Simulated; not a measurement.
# Li4H6Ru: the cost of one run

Program: an electronic-structure code. Level of theory: DFT, PBE, plane-wave PAW, default files, scalar-relativistic, as far as a step names no other. These are calculated values, not measurements.

## (1) The structure to begin with

Symmetry: R-3c, No. 167, trigonal system. The conventional cell has a = 8.090 Å, b = 8.090 Å, c = 9.860 Å, α = 90.00°, β = 90.00°, γ = 120.00°. Li (site symmetry 32) is surrounded by 6 H at 2.03 Å. Li (site symmetry 2) has 8 H at 2.10 to 2.30 Å as nearest neighbours. H (site symmetry 1) has 1 Ru at 1.71 Å and 5 Li at 2.03 to 2.30 Å as nearest neighbours. Ru (site symmetry -3) has 6 H at 1.71 Å as nearest neighbours.

Coordinates:

```cif
data_structure
_symmetry_space_group_name_H-M 'P 1'
_symmetry_Int_Tables_number 1
_cell_length_a 5.7111
_cell_length_b 5.7111
_cell_length_c 5.7111
_cell_angle_alpha 90.185
_cell_angle_beta 90.185
_cell_angle_gamma 90.185
_cell_volume 186.27
loop_
_atom_site_label
_atom_site_type_symbol
_atom_site_fract_x
_atom_site_fract_y
_atom_site_fract_z
_atom_site_occupancy
Li1 Li 0.25000 0.25000 0.25000 1
Li2 Li 0.75000 0.75000 0.75000 1
Li3 Li 0.63476 0.25000 0.86524 1
Li4 Li 0.86524 0.63476 0.25000 1
Li5 Li 0.25000 0.86524 0.63476 1
Li6 Li 0.13476 0.36524 0.75000 1
Li7 Li 0.75000 0.13476 0.36524 1
Li8 Li 0.36524 0.75000 0.13476 1
H1 H 0.54784 0.43986 0.21063 1
H2 H 0.21063 0.54784 0.43986 1
H3 H 0.43986 0.21063 0.54784 1
H4 H 0.04784 0.71063 0.93986 1
H5 H 0.93986 0.04784 0.71063 1
H6 H 0.71063 0.93986 0.04784 1
H7 H 0.45216 0.56014 0.78937 1
H8 H 0.78937 0.45216 0.56014 1
H9 H 0.56014 0.78937 0.45216 1
H10 H 0.95216 0.28937 0.06014 1
H11 H 0.06014 0.95216 0.28937 1
H12 H 0.28937 0.06014 0.95216 1
Ru1 Ru 0.50000 0.50000 0.50000 1
Ru2 Ru 0.00000 0.00000 0.00000 1
```

The earlier run gave: gap on the mesh 2.41 eV, largest force 0.076 eV/Å, pressure 1.1 GPa.

Like atoms gathered into sites:

```tsv
site	atoms	first shell	V_zz (10²¹ V/m²)	η	C_Q (MHz)
Li1	1, 2	6 H at 2.03 Å	-0.35	0.00	0.341 (⁷Li)
Li3	3, 4, 5, 6, …	8 H at 2.10–2.30 Å	-0.28	0.22	0.275 (⁷Li)
H	9, 10, 11, 12, …	1 Ru at 1.71 Å, 3 Li at 2.03–2.13 Å; also 2 Li at 2.27–2.30 Å	0.92	0.10	0.064 (²H)
Ru	21, 22	6 H at 1.71 Å	1.71	0.00	3.26 (⁹⁹Ru)
```

Conventions: |V_zz| ≥ |V_yy| ≥ |V_xx|, η = (V_xx − V_yy)/V_zz, C_Q = eQV_zz/h. Quadrupole moments are those of Pyykkö's year-2017 table.

## (2) Settings changed: basis.ecutrho_ratio = 12

The input, input.yaml:

```yaml
crystal:
  lattice:
    - [4.0448884743, 2.3353174495, 3.2866293096]
    - [-4.0448884743, 2.3353174495, 3.2866293096]
    - [0.0, -4.670634899, 3.2866293096]
  atoms:
    - { symbol: Li, position: [0.25, 0.25, 0.25] }
    - { symbol: Li, position: [0.75, 0.75, 0.75] }
    - { symbol: Li, position: [0.63475932, 0.25, 0.86524068] }
    - { symbol: Li, position: [0.86524068, 0.63475932, 0.25] }
    - { symbol: Li, position: [0.25, 0.86524068, 0.63475932] }
    - { symbol: Li, position: [0.13475932, 0.36524068, 0.75] }
    - { symbol: Li, position: [0.75, 0.13475932, 0.36524068] }
    - { symbol: Li, position: [0.36524068, 0.75, 0.13475932] }
    - { symbol: H, position: [0.54783917, 0.4398583, 0.21063268] }
    - { symbol: H, position: [0.21063268, 0.54783917, 0.4398583] }
    - { symbol: H, position: [0.4398583, 0.21063268, 0.54783917] }
    - { symbol: H, position: [0.04783917, 0.71063268, 0.9398583] }
    - { symbol: H, position: [0.9398583, 0.04783917, 0.71063268] }
    - { symbol: H, position: [0.71063268, 0.9398583, 0.04783917] }
    - { symbol: H, position: [0.45216083, 0.5601417, 0.78936732] }
    - { symbol: H, position: [0.78936732, 0.45216083, 0.5601417] }
    - { symbol: H, position: [0.5601417, 0.78936732, 0.45216083] }
    - { symbol: H, position: [0.95216083, 0.28936732, 0.0601417] }
    - { symbol: H, position: [0.0601417, 0.95216083, 0.28936732] }
    - { symbol: H, position: [0.28936732, 0.0601417, 0.95216083] }
    - { symbol: Ru, position: [0.5, 0.5, 0.5] }
    - { symbol: Ru, position: [0.0, 0.0, 0.0] }
kpoints:
  mp_grid: { grid: [5, 5, 5] }
scf:
  occupations: { method: fermi_dirac, width: 0.05 }
hamiltonian:
  xc: pbe
  pseudopotentials: { kind: paw }
output:
  forces: true
  stress: true
  populations: true
  efg:
    quadrupole_moments_barn: { Li: -0.0401, H: 0.00285783, Ru: 0.079 }
    contact_densities: true
basis:
  ecutrho_ratio: 12
```

Started as:

```console
$ dft run input.yaml --threads 1 --pin off --max-ram 2560MiB --backend cpu --events-out ev --progress --plain --runs-dir out
```

**Question.** How long does this run take on 1 thread of Intel Xeon 6975P-C (Granite Rapids), shared host, and how much memory does it need?

About 13 s, with a peak of 0.87 GiB.
